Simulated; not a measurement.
# Zn5S2O3: one candidate of a structure search, part 3 of 3

The task: take a trial cell of Zn5S2O3 to zero force and stress.

DFT PBE, scalar-relativistic, plane waves, PAW. Earlier steps stand in the parts before.

## (4) Relaxation on the finer mesh

The end of the coarse run is made exact in the group found at a tolerance of 0.06 Å and reduced to its primitive cell.

input.yaml

```yaml
crystal:
  lattice:
    - [-1.7090554196, 1.7090554196, 11.8414492037]
    - [1.7090554196, -1.7090554196, 11.8414492037]
    - [1.7090554196, 1.7090554196, -11.8414492037]
  atoms:
    - { symbol: Zn, position: [0.9175379511, 0.9175379511, 0.0] }
    - { symbol: Zn, position: [0.5, 0.5, 0.0] }
    - { symbol: Zn, position: [0.0824620489, 0.0824620489, 0.0] }
    - { symbol: Zn, position: [0.6672535258, 0.6672535258, 0.0] }
    - { symbol: Zn, position: [0.3327464742, 0.3327464742, 0.0] }
    - { symbol: S, position: [0.1831367446, 0.1831367446, 0.0] }
    - { symbol: S, position: [0.8168632554, 0.8168632554, 0.0] }
    - { symbol: O, position: [0.0, 0.0, 0.0] }
    - { symbol: O, position: [0.5820895804, 0.5820895804, 0.0] }
    - { symbol: O, position: [0.4179104196, 0.4179104196, 0.0] }
basis:
  ecutwfc: 420
kpoints:
  mp_grid: { grid: [14, 14, 14] }
hamiltonian:
  xc: pbe
scf:
  occupations: { method: gaussian, width: 0.01 }
output:
  forces: true
  stress: true
  eigenvalues: true
  write_density: true
  write_potential: true
  elf: true
  volumetric_format: npy
relax:
  adjacent_minimum: "off"
  f_tol: 0.01
  max_steps: 80
  cell: { stress_tol: 0.05 }
```

Command:

```bash
dft run input.yaml --threads 4 --pin off --max-ram 8192MiB --backend cpu --events-out ev --progress --plain --runs-dir out
```

Output:

```text
Warning: RAYON_NUM_THREADS=4 ignored (pool sized by the plan → 4); use --threads N
basis.fft_grid_basis auto: the FFT boxes are laid along the combinations [[1, -1, 0], [0, 1, 0], [1, 0, 1]] of the cell's own vectors, 4.834, 12.086 and 3.418 Å long. The dense box has 36×81×24 points. Along the cell's own vectors, as sized, it would have 81×81×81, 7.59 times as many. Of the 16 symmetry operations that the crystal satisfies within crystal.symmetry.tolerance (time reversal apart; of a slab, those that keep its plane) the dense box along the cell's own vectors carries 16, and the one as laid loses 14 of those. basis.fft_grid_basis: typed keeps the cell's own vectors: state it where this run's energies or levels are differenced outside the engine with another run's, or held beside a run that keeps those vectors. Those combinations have planes normal to reciprocal vector 3, as the cell's own vectors have. Each planar average written beside output.write_density, output.write_potential has a row for each plane of the box: 24. The volumetric files lie along those combinations, not along the cell's own vectors: a cube or XSF file states them, and fields.json those of NumPy files.
Engine: dft, x86_64-unknown-linux-gnu
Pseudopotentials: kind: paw
Pseudopotential: Zn, paw, valence charge 12, recommended cutoff 420 eV (normal), Zn.paw
Pseudopotential: S, paw, valence charge 6, recommended cutoff 420 eV (normal), S.paw
Pseudopotential: O, paw, valence charge 6, recommended cutoff 420 eV (normal), O.paw
Functional definition: PBE
  parameter kappa = 0.804
  parameter beta = 0.06672455060314922
  exchange = pbe_x(kappa = kappa, mu = beta*pi^2/3)
  correlation = pbe_c(beta = beta)
Crystal: 10 atoms, lattice volume = 138.349 Å³
Basis set: ecut = 420 eV, 2719 PW (Γ), FFT grids on a1−a2, a2, a1+a3, exchange–correlation on 72×162×48 points (8 copies of the dense FFT grid, shifted against one another)
Bands: 55, of which v1, the nominal top of the filled ones, is band 45 counted from 1 (44 counted from 0)
Symmetry: 16 space group operations
Space group: I4/mmm (ITA 139), of the structure as read, at distance tolerance 5.2e-5 Å
k-points: 244 of 2744
Non-local potential: Zn, projectors of the file, l = 0: 2, l = 1: 2, l = 2: 3, l = 3: 1
Non-local potential: S, projectors of the file, l = 0: 2, l = 1: 2, l = 2: 2
Non-local potential: O, projectors of the file, l = 0: 2, l = 1: 2, l = 2: 1
PAW form: soft (Blöchl's): semilocal exchange-correlation on the pseudo side does not see the compensation charge
PAW one-centre angular grid: Zn, 590 points (default); XC on 64 Gauss nodes
PAW one-centre angular grid: S, 110 points (default); XC on 64 Gauss nodes
PAW one-centre angular grid: O, 110 points (default); XC on 64 Gauss nodes
Initial density: superposition of atomic densities (neutral atoms: chi_scale 0, normalization atom), corrected by the library's trained network
Initial wavefunctions: pseudopotential atomic-orbital guess
Functional: x = pbe(κ = 0.804, μ = 0.2195149727645171), c = pbe(β = 0.06672455060314922)
SCF iter   1: F=—  HF=-20103.084460 eV  |F-HF|=—  |Δ(HF+E_count)|=         —  Δρ=3.14e-3  dr2=5.74e-2  ethr=1.77e-3  ⟨swp⟩=6.7  Hψ=54147  notcnv=0  defer=18
preconditioner: auto → Resta (q_TF=auto, 2.540 Å⁻¹)  ε∞=7.9  [insulator: Δε(μ)=0.225 eV  Ē_g=11.364 eV  σ=0.010 eV  W_gap=1.00  n_scr=32 (ndim 8)  ℏωp=29.9 eV  f_vac=0.021  D(μ)=0.00/eV (n_scr^D=0)  ε∞_Penn≈7.9]
SCF iter   2: F=—  HF=-20103.076718 eV  |F-HF|=—  |Δ(HF+E_count)|=   7.74e-3  Δρ=1.40e-3  dr2=1.22e-2  ethr=6.38e-5  ⟨swp⟩=2.5  Hψ=22593  notcnv=0  defer=963
SCF iter   3: F=—  HF=-20103.074935 eV  |F-HF|=—  |Δ(HF+E_count)|=   1.78e-3  Δρ=7.71e-4  dr2=1.69e-3  ethr=1.36e-5  ⟨swp⟩=3.3  Hψ=23328  notcnv=0  defer=963
SCF iter   4: F=—  HF=-20103.074613 eV  |F-HF|=—  |Δ(HF+E_count)|=   3.22e-4  Δρ=4.15e-4  dr2=3.34e-4  ethr=1.87e-6  ⟨swp⟩=2.0  Hψ=23703  notcnv=0  defer=963
SCF iter   5: F=—  HF=-20103.074567 eV  |F-HF|=—  |Δ(HF+E_count)|=   4.58e-5  Δρ=1.16e-4  dr2=2.08e-5  ethr=3.71e-7  ⟨swp⟩=2.0  Hψ=22252  notcnv=0  defer=963
SCF iter   6: F=—  HF=-20103.074426 eV  |F-HF|=—  |Δ(HF+E_count)|=   1.42e-4  Δρ=5.55e-5  dr2=3.07e-6  ethr=2.31e-8  ⟨swp⟩=2.0  Hψ=23514  notcnv=0  defer=963
SCF iter   7: F=—  HF=-20103.074426 eV  |F-HF|=—  |Δ(HF+E_count)|=   9.75e-8  Δρ=2.61e-5  dr2=7.90e-7  ethr=3.41e-9  ⟨swp⟩=2.0  Hψ=22879  notcnv=0  defer=963
SCF iter   8: F=—  HF=-20103.074426 eV  |F-HF|=—  |Δ(HF+E_count)|=   2.73e-7  Δρ=8.27e-6  dr2=1.03e-7  ethr=8.78e-10  ⟨swp⟩=2.0  Hψ=22453  notcnv=0  defer=963
SCF iter   9: F=-20103.074426 eV  HF=-20103.074426 eV  |F-HF|=3.28e-8  |Δ(HF+E_count)|=   9.04e-8  Δρ=6.40e-6  dr2=4.82e-8  ethr=1.11e-10  ⟨swp⟩=13.8  Hψ=94920  notcnv=0
SCF 1 converged in 9 iterations: F = -20103.074426 eV  dr2 = 4.82e-8
relax step   1: F+E_penalty+E_count = -20103.07442595 eV  Δ(F+E_penalty+E_count) = +0.000e0 eV  max|allowed force component| = 1.701e-2 eV/Å  Δτ_max = 0.0000 Å  P = -0.288 GPa  Ω = 138.349 Å³  (9 SCF iters, dr2 threshold 1.00e-7 eV, accepted)
Crystal: 10 atoms, lattice volume = 137.807 Å³
Initial density: handed on by an earlier stage of this run
Initial wavefunctions: those handed on with the density
iter 1 solved again at ethr=2.84e-6 eV; its pass at ethr=3.10e-3 eV (dr2=2.56e-3 eV) is discarded
SCF iter   1: F=—  HF=-20103.076754 eV  |F-HF|=—  |Δ(HF+E_count)|=         —  Δρ=1.12e-3  dr2=2.63e-3  ethr=2.84e-6  ⟨swp⟩=3.5  Hψ=52129  notcnv=0
preconditioner: auto → Resta (q_TF=auto, 2.541 Å⁻¹)  ε∞=7.9  [insulator: Δε(μ)=0.143 eV  Ē_g=11.417 eV  σ=0.010 eV  W_gap=1.00  n_scr=32 (ndim 8)  ℏωp=30.0 eV  f_vac=0.017  D(μ)=0.00/eV (n_scr^D=0)  ε∞_Penn≈7.9]
SCF iter   2: F=—  HF=-20103.076319 eV  |F-HF|=—  |Δ(HF+E_count)|=   4.36e-4  Δρ=5.26e-4  dr2=5.33e-4  ethr=2.84e-6  ⟨swp⟩=2.1  Hψ=15912  notcnv=0
SCF iter   3: F=—  HF=-20103.076230 eV  |F-HF|=—  |Δ(HF+E_count)|=   8.88e-5  Δρ=2.25e-4  dr2=7.30e-5  ethr=5.92e-7  ⟨swp⟩=2.1  Hψ=25124  notcnv=0
SCF iter   4: F=—  HF=-20103.076107 eV  |F-HF|=—  |Δ(HF+E_count)|=   1.23e-4  Δρ=5.51e-5  dr2=5.11e-6  ethr=8.11e-8  ⟨swp⟩=2.0  Hψ=24102  notcnv=0
SCF iter   5: F=—  HF=-20103.076108 eV  |F-HF|=—  |Δ(HF+E_count)|=   5.90e-7  Δρ=3.10e-5  dr2=1.10e-6  ethr=5.68e-9  ⟨swp⟩=2.0  Hψ=22369  notcnv=0
SCF iter   6: F=-20103.076107 eV  HF=-20103.076107 eV  |F-HF|=3.96e-8  |Δ(HF+E_count)|=   3.59e-7  Δρ=8.58e-6  dr2=1.22e-7  ethr=2.59e-10  ⟨swp⟩=6.9  Hψ=94502  notcnv=0
the search or the solves at the SCF's close seem to have found levels that the self-consistency loop had missed (the run counts 2). By its estimate they hold under 1e-12 electrons; where the run keeps them, the occupations were computed again with them
SCF 2 converged in 6 iterations: F = -20103.076107 eV  dr2 = 1.22e-7
relax step   2: F+E_penalty+E_count = -20103.07610734 eV  Δ(F+E_penalty+E_count) = -1.681e-3 eV  max|allowed force component| = 1.143e-2 eV/Å  Δτ_max = 0.0087 Å  P = -0.068 GPa  Ω = 137.807 Å³  energy of the carried Pulay correction = +1.267e-3 eV  (6 SCF iters, dr2 threshold 2.33e-7 eV, accepted)
Crystal: 10 atoms, lattice volume = 137.621 Å³
iter 1 solved again at ethr=3.03e-7 eV; its pass at ethr=3.10e-3 eV (dr2=2.73e-4 eV) is discarded
SCF iter   1: F=—  HF=-20103.076760 eV  |F-HF|=—  |Δ(HF+E_count)|=         —  Δρ=3.85e-4  dr2=2.80e-4  ethr=3.03e-7  ⟨swp⟩=2.9  Hψ=47923  notcnv=0
preconditioner: auto → Resta (q_TF=auto, 2.542 Å⁻¹)  ε∞=7.9  [insulator: Δε(μ)=0.140 eV  Ē_g=11.425 eV  σ=0.010 eV  W_gap=1.00  n_scr=32 (ndim 8)  ℏωp=30.0 eV  f_vac=0.017  D(μ)=0.00/eV (n_scr^D=0)  ε∞_Penn≈7.9]
SCF iter   2: F=—  HF=-20103.076713 eV  |F-HF|=—  |Δ(HF+E_count)|=   4.65e-5  Δρ=1.81e-4  dr2=5.52e-5  ethr=3.03e-7  ⟨swp⟩=1.3  Hψ=13527  notcnv=0
SCF iter   3: F=—  HF=-20103.076645 eV  |F-HF|=—  |Δ(HF+E_count)|=   6.78e-5  Δρ=7.31e-5  dr2=7.36e-6  ethr=6.14e-8  ⟨swp⟩=2.0  Hψ=23318  notcnv=0
SCF iter   4: F=—  HF=-20103.076604 eV  |F-HF|=—  |Δ(HF+E_count)|=   4.10e-5  Δρ=1.87e-5  dr2=5.72e-7  ethr=8.18e-9  ⟨swp⟩=2.0  Hψ=23572  notcnv=0
SCF iter   5: F=—  HF=-20103.076604 eV  |F-HF|=—  |Δ(HF+E_count)|=   1.38e-7  Δρ=9.71e-6  dr2=1.03e-7  ethr=6.36e-10  ⟨swp⟩=2.0  Hψ=22895  notcnv=0
SCF iter   6: F=-20103.076604 eV  HF=-20103.076604 eV  |F-HF|=6.54e-9  |Δ(HF+E_count)|=   4.15e-8  Δρ=3.05e-6  dr2=1.54e-8  ethr=2.44e-11  ⟨swp⟩=9.2  Hψ=86755  notcnv=0
SCF 3 converged in 6 iterations: F = -20103.076604 eV  dr2 = 1.54e-8
relax step   3: F+E_penalty+E_count = -20103.07660443 eV  Δ(F+E_penalty+E_count) = -4.971e-4 eV  max|allowed force component| = 9.537e-3 eV/Å  Δτ_max = 0.0032 Å  P = +0.023 GPa  Ω = 137.621 Å³  energy of the carried Pulay correction = +1.702e-3 eV  (6 SCF iters, dr2 threshold 2.20e-8 eV, accepted)
[... 12 lines left out ...]
relax step   4: F+E_penalty+E_count = -20103.07675846 eV  Δ(F+E_penalty+E_count) = -1.540e-4 eV  max|allowed force component| = 8.642e-3 eV/Å  Δτ_max = 0.0034 Å  P = -0.007 GPa  Ω = 137.563 Å³  energy of the carried Pulay correction = +1.839e-3 eV  (6 SCF iters, dr2 threshold 1.28e-8 eV, accepted)
Initial wavefunctions: pseudopotential atomic-orbital guess (no wavefunctions were taken with the density)
iter 1 solved again at ethr=2.03e-7 eV; its pass at ethr=3.10e-3 eV (dr2=1.83e-4 eV) is discarded
SCF iter   1: F=—  HF=-20103.075018 eV  |F-HF|=—  |Δ(HF+E_count)|=         —  Δρ=3.73e-5  dr2=3.71e-7  ethr=2.03e-7  ⟨swp⟩=3.5  Hψ=93244  notcnv=0  defer=1
preconditioner: auto → Resta (q_TF=auto, 2.542 Å⁻¹)  ε∞=7.9  [insulator: Δε(μ)=0.137 eV  Ē_g=11.425 eV  σ=0.010 eV  W_gap=1.00  n_scr=32 (ndim 8)  ℏωp=30.0 eV  f_vac=0.016  D(μ)=0.00/eV (n_scr^D=0)  ε∞_Penn≈7.9]
SCF iter   2: F=—  HF=-20103.074936 eV  |F-HF|=—  |Δ(HF+E_count)|=   8.16e-5  Δρ=2.68e-5  dr2=3.98e-7  ethr=4.12e-10  ⟨swp⟩=2.4  Hψ=24578  notcnv=0
SCF iter   3: F=—  HF=-20103.074936 eV  |F-HF|=—  |Δ(HF+E_count)|=   6.17e-8  Δρ=1.03e-5  dr2=3.77e-8  ethr=4.12e-10  ⟨swp⟩=2.0  Hψ=22628  notcnv=0
SCF iter   4: F=—  HF=-20103.074936 eV  |F-HF|=—  |Δ(HF+E_count)|=   1.29e-8  Δρ=1.38e-6  dr2=1.97e-9  ethr=4.19e-11  ⟨swp⟩=2.0  Hψ=24269  notcnv=0
SCF iter   5: F=—  HF=-20103.074936 eV  |F-HF|=—  |Δ(HF+E_count)|=  6.22e-10  Δρ=7.27e-7  dr2=5.70e-10  ethr=2.18e-12  ⟨swp⟩=2.0  Hψ=24231  notcnv=0
SCF iter   6: F=—  HF=-20103.074936 eV  |F-HF|=—  |Δ(HF+E_count)|=  4.51e-10  Δρ=4.99e-7  dr2=2.14e-10  ethr=1.00e-12  ⟨swp⟩=2.0  Hψ=23015  notcnv=0
SCF iter   7: F=-20103.074936 eV  HF=-20103.074936 eV  |F-HF|=0.00e0  |Δ(HF+E_count)|=  8.37e-11  Δρ=1.94e-7  dr2=4.25e-11  ethr=1.00e-12  ⟨swp⟩=6.1  Hψ=64918  notcnv=0
the search or the solves at the SCF's close seem to have found levels that the self-consistency loop had missed (the run counts 1). By its estimate they hold under 1e-12 electrons; where the run keeps them, the occupations were computed again with them
SCF 5 converged in 7 iterations: F = -20103.074936 eV  dr2 = 4.25e-11
relax step   5: F+E_penalty+E_count = -20103.07493648 eV  Δ(F+E_penalty+E_count) = +1.822e-3 eV  max|allowed force component| = 8.446e-3 eV/Å  Δτ_max = 0.0000 Å  P = -0.024 GPa  Ω = 137.563 Å³  stress off target by 3.05e-2 GPa  SCF on the basis re-selected at this cell (its energy is not comparable with the rows above)  (7 SCF iters)
basis re-selected at this cell: Δ(F+E_penalty+E_count) = +1.822e-3 eV, ΔP = -0.017 GPa vs the last step (what re-selecting the basis moved, of the pressure what is left beyond the Pulay correction that the steps carried, after the strain that the cell walked since its last selection, with what the two solves' SCF thresholds leave and, on support functions, any second-order correction that the steps lacked; it is no measure of the basis error at this ecutwfc). This SCF's stress stands 3.05e-2 GPa from its target on what of the cell is left free (relax.cell.stress_tol is 5.00e-2 GPa) and its largest allowed force component is 8.45e-3 eV/Å (relax.f_tol is 1.00e-2 eV/Å): within both
SCF converged after 7 iterations
Free energy (F): -20103.074936 eV
Harris-Foulkes:  -20103.074936 eV  (|F-HF|=0.00e0)
Internal energy: -20103.074936 eV  (E = F + TS)
E sigma→0 (E₀):  -20103.074936 eV
Fermi energy:    8.344972 eV
--- Per-component energies (eV) ---
  E_band       = 184.171001
  E_kinetic    = 1390.330168
  E_local      = -11764.136570  (includes V_loc(G=0)·N_el)
  E_nonlocal   = 3294.006552
  E_hartree    = 5055.160412
  E_xc         = -1096.414284
  E_vxc        = -711.026071  (∫ρ·V_xc dr)
  E_paw        = -10833.876866  (= ΣΔE_a)
  E_vpaw       = -2135.329725  (= ΣTr[D̂ρ^β])
  E_aug_tail   = 0.005387  (compensation charges beyond the density's cutoff)
  E_ewald      = -6148.149736
  E_smearing   = -0.000000  (= −TS)
  E_closure    = -0.000000  (closes the sum)
  Σ components = -20103.074936   (vs F -20103.074936, Δ=0.00e0)
--- Forces (eV/Å), atoms counted from 1 ---
  atom   1  Zn     0.00000000     0.00000000     0.00546969
  atom   2  Zn     0.00000000     0.00000000     0.00000000
  atom   3  Zn     0.00000000     0.00000000    -0.00546969
  atom   4  Zn     0.00000000     0.00000000    -0.00355223
  atom   5  Zn     0.00000000     0.00000000     0.00355223
  atom   6  S     -0.00000000    -0.00000000     0.00056835
  atom   7  S      0.00000000     0.00000000    -0.00056835
  atom   8  O      0.00000000     0.00000000     0.00000000
  atom   9  O      0.00000000     0.00000000     0.00844592
  atom  10  O      0.00000000     0.00000000    -0.00844592
  max |Σ_I F_I| component: 1.73e-18 eV/Å
--- Stress (GPa, compression-positive) ---
       -0.030461       0.000000      -0.000000
        0.000000      -0.030461       0.000000
        0.000000       0.000000      -0.012499
  P = ⅓ Tr σ = -0.0245 GPa (-0.245 kbar)
--- Band table (eV; the first three rows and the last of 244) ---
  k-point 0: bands = ["-10.0506", "-9.5257", "-9.1357", "-5.5380", "-5.2792", "1.1408", "1.2981", "1.5536", "1.5583", "1.6542", "1.7423", "1.7438", "1.8094", "1.8094", "1.8258", "1.8258", "2.0551", "2.1315", "2.1959", "2.2197", "2.2197", "2.2930", "2.2930", "2.3595", "2.3832", "2.4160", "2.5344", "2.6465", "2.6465", "2.7387", "3.5455", "3.9669", "4.3792", "5.0696", "5.0696", "5.0707", "5.7335", "5.7335", "6.3393", "6.4368", "6.4368", "6.8170", "6.8170", "6.9601", "6.9601", "9.0908", "9.9346", "10.6100", "11.8537", "12.0691", "14.5269", "15.0055", "16.2768", "17.1867", "17.5095"]
  k-point 1: bands = ["-10.0112", "-9.5024", "-9.1366", "-5.4608", "-5.2084", "1.1315", "1.2876", "1.5540", "1.5601", "1.6435", "1.6784", "1.6814", "1.7466", "1.7863", "1.7950", "1.8138", "2.0653", "2.1098", "2.1865", "2.2312", "2.2552", "2.2608", "2.2989", "2.3305", "2.3586", "2.3668", "2.5487", "2.6411", "2.6495", "2.7201", "3.6240", "3.9074", "4.2682", "4.7498", "4.9843", "5.2944", "5.6257", "5.6303", "6.3592", "6.4470", "6.5030", "6.7033", "6.7559", "6.7782", "6.8680", "9.5748", "10.5169", "11.0441", "11.9511", "12.1781", "14.8088", "15.2225", "16.1282", "16.4348", "17.0122"]
  k-point 2: bands = ["-9.9010", "-9.4394", "-9.1427", "-5.2411", "-5.0098", "1.1071", "1.2551", "1.4985", "1.5002", "1.5602", "1.5700", "1.6253", "1.6267", "1.7235", "1.7577", "1.7826", "2.0001", "2.0637", "2.1495", "2.1649", "2.2208", "2.2559", "2.3039", "2.3078", "2.3111", "2.3951", "2.5839", "2.6469", "2.6551", "2.7167", "3.7448", "3.9032", "4.1176", "4.3282", "4.7399", "5.3078", "5.3653", "5.5315", "5.9727", "6.0914", "6.3967", "6.4373", "6.6901", "7.0293", "7.2124", "10.3653", "11.6230", "12.0993", "12.4126", "12.6266", "15.5081", "15.5604", "15.5671", "15.6886", "16.1771"]
  k-point 243: bands = ["-10.0502", "-9.5267", "-9.1353", "-5.5321", "-5.2852", "1.1349", "1.1970", "1.5527", "1.5591", "1.6400", "1.7424", "1.7437", "1.8128", "1.8128", "1.8226", "1.8226", "2.1314", "2.1960", "2.2176", "2.2176", "2.2938", "2.2938", "2.3560", "2.3832", "2.4160", "2.5344", "2.5548", "2.6484", "2.6484", "2.7387", "2.8804", "4.3017", "4.3085", "5.0505", "5.0505", "5.3989", "5.7907", "5.7907", "5.8593", "6.3666", "6.3666", "6.8401", "6.8401", "6.9681", "6.9681", "9.7296", "10.0399", "10.3331", "11.1641", "12.4378", "14.5206", "15.0201", "16.1111", "16.7845", "17.3970"]
--- Relaxed structure (4 steps of the walk, 4 accepted, 1 SCFs on fresh bases) ---
  F+E_penalty+E_count = -20103.07493648 eV   max|allowed force component| = 8.446e-3 eV/Å   (the final SCF, on the basis selected at the relaxed cell)
  cell:  # Å, volume = 137.5628 Å³
    - [-1.7068456587077139, 1.7068456587077139, 11.804632275514498]
    - [1.7068456587077139, -1.7068456587077139, 11.804632275514498]
    - [1.7068456587077139, 1.7068456587077139, -11.804632275514498]
  atoms:
    - { symbol: Zn, position: [0.9172780761941659, 0.9172780761941659, 7.926782420267164e-36] }
    - { symbol: Zn, position: [0.5, 0.5, 3.7135754782980254e-36] }
    - { symbol: Zn, position: [0.08272192380583418, 0.08272192380583418, 1.2061212911000432e-36] }
    - { symbol: Zn, position: [0.6678835680248557, 0.6678835680248557, 3.307193603520907e-35] }
    - { symbol: Zn, position: [0.33211643197514434, 0.33211643197514434, 1.1771726961528458e-35] }
    - { symbol: S, position: [0.1836481231309339, 0.1836481231309339, -3.0215117904812276e-35] }
    - { symbol: S, position: [0.8163518768690663, 0.8163518768690663, -1.3200168087254506e-35] }
    - { symbol: O, position: [2.6552377552111822e-20, 2.6552377552111822e-20, -1.2490512107517818e-36] }
    - { symbol: O, position: [0.5823696394280741, 0.5823696394280741, 8.587327872710978e-36] }
    - { symbol: O, position: [0.41763036057192604, 0.41763036057192604, 1.0174825260751463e-35] }
```

Run time: 5.9 min. Hardware: 4 threads of Intel Xeon at 2.50GHz (Skylake/Cascade Lake), shared host; peak memory 1.5 GiB.

Step by step:

| step | E - E(step 1) (eV/cell) | largest force component (eV/Å) | pressure (GPa) | volume (Å³) |
| --- | --- | --- | --- | --- |
| 1 | 0.0000 | 0.0170 | -0.29 | 138.35 |
| 2 | -0.0017 | 0.0114 | -0.07 | 137.81 |
| 3 | -0.0022 | 0.0095 | 0.02 | 137.62 |
| 4 | -0.0023 | 0.0086 | -0.01 | 137.56 |
| 5 | -0.0005 | 0.0084 | -0.02 | 137.56 |

Step 1 is the start. Step 5 repeats the geometry before it on a plane-wave basis chosen anew for that cell, so its energy need not be comparable with the rows above.

Lengths and angles in the start's conventional setting:

|  | before | after | change |
| --- | --- | --- | --- |
| a (Å) | 3.418 | 3.414 | -0.1 % |
| b (Å) | 3.418 | 3.414 | -0.1 % |
| c (Å) | 23.683 | 23.609 | -0.3 % |
| volume (Å³/atom) | 13.83 | 13.76 | -0.6 % |
| shortest distance (Å) | 1.944 | 1.945 | 0.0 % |
| space group (0.01 Å) | I4/mmm | I4/mmm | same |

The run keeps the 16 symmetry operations of the start, so it could not have lowered the symmetry.

The maps below are laid out on this run's own conventional cell (a, b, c = 3.414, 3.414, 23.609 Å).

Density in a lattice plane of the grid's cell (edges 3.41 and 23.61 Å, at 0.000 of the third edge), which holds Zn and S and O.

Ten even steps from '0' (0.02 e/Å³) to '9' (45.74 e/Å³):
```
000000
200000
000000
000000
000000
000000
100000
000000
000000
900000
000000
000000
100000
000000
000000
000000
000000
200000
000000
100000
```
Columns run along the first of these edges and rows up along the second, over one cell in 6 and 20 even steps from the bottom left corner. Atoms in the plane (fractional): Zn at (0.00, 0.92), Zn at (0.00, 0.50), Zn at (0.00, 0.08), Zn at (0.00, 0.67), Zn at (0.00, 0.33), S at (0.00, 0.18), S at (0.00, 0.82), O at (0.00, 0.00), O at (0.00, 0.58), O at (0.00, 0.42).

ELF in the same plane.

Values, 12 rows by 6 columns:
```
0.00 0.06 0.10 0.05 0.10 0.06
0.38 0.79 0.58 0.10 0.58 0.79
0.27 0.16 0.03 0.01 0.03 0.16
0.00 0.06 0.13 0.10 0.13 0.06
0.27 0.82 0.35 0.05 0.35 0.82
0.00 0.06 0.10 0.05 0.10 0.06
0.27 0.82 0.35 0.05 0.35 0.82
0.00 0.06 0.13 0.10 0.13 0.06
0.27 0.16 0.03 0.01 0.03 0.16
0.38 0.79 0.58 0.10 0.58 0.79
0.00 0.06 0.10 0.05 0.10 0.06
0.23 0.83 0.36 0.05 0.36 0.83
```
Columns run along the first of these edges and rows up along the second, over one cell in 6 and 12 even steps from the bottom left corner. Atoms in the plane (fractional): Zn at (0.00, 0.92), Zn at (0.00, 0.50), Zn at (0.00, 0.08), Zn at (0.00, 0.67), Zn at (0.00, 0.33), S at (0.00, 0.18), S at (0.00, 0.82), O at (0.00, 0.00), O at (0.00, 0.58), O at (0.00, 0.42).

Both are smooth fields of the valence electrons: close to the nuclei they are not physical.

Outside the cores ELF peaks at 0.89 beside S, off the lines to its neighbours, 0.9 Å from S; 0.85 in the shell around S, 0.9 Å from S; 0.83 in the shell around O, 0.6 Å from O.

## (5) What came out

This closing draws on all 3 parts. Changes of volume or cell count from the first structure of part 1.

```
                                                              quantity                                                                       value
                                symmetry at the end (tolerance 0.02 Å)                                                space group I4/mmm (No. 139)
                                                     conventional cell  a = 3.414 Å, b = 3.414 Å, c = 23.609 Å, α = 90.00°, β = 90.00°, γ = 90.00°
                                                                volume                                                               13.76 Å³/atom
energy over the elements (uncorrected; H, N, O, F and Cl as molecules)                                                               -0.89 eV/atom
                                                       gap on the mesh                                                                     0.14 eV
```

What this shows: The space group I4/mmm (No. 139) is kept, and the volume per atom shrinks by 6.9 % from the first guess. A negative formation energy is needed for stability but isn't enough; other structures and compounds were not set against it here. No finished test with a distortion of lower symmetry is shown, so the end may be a saddle point.
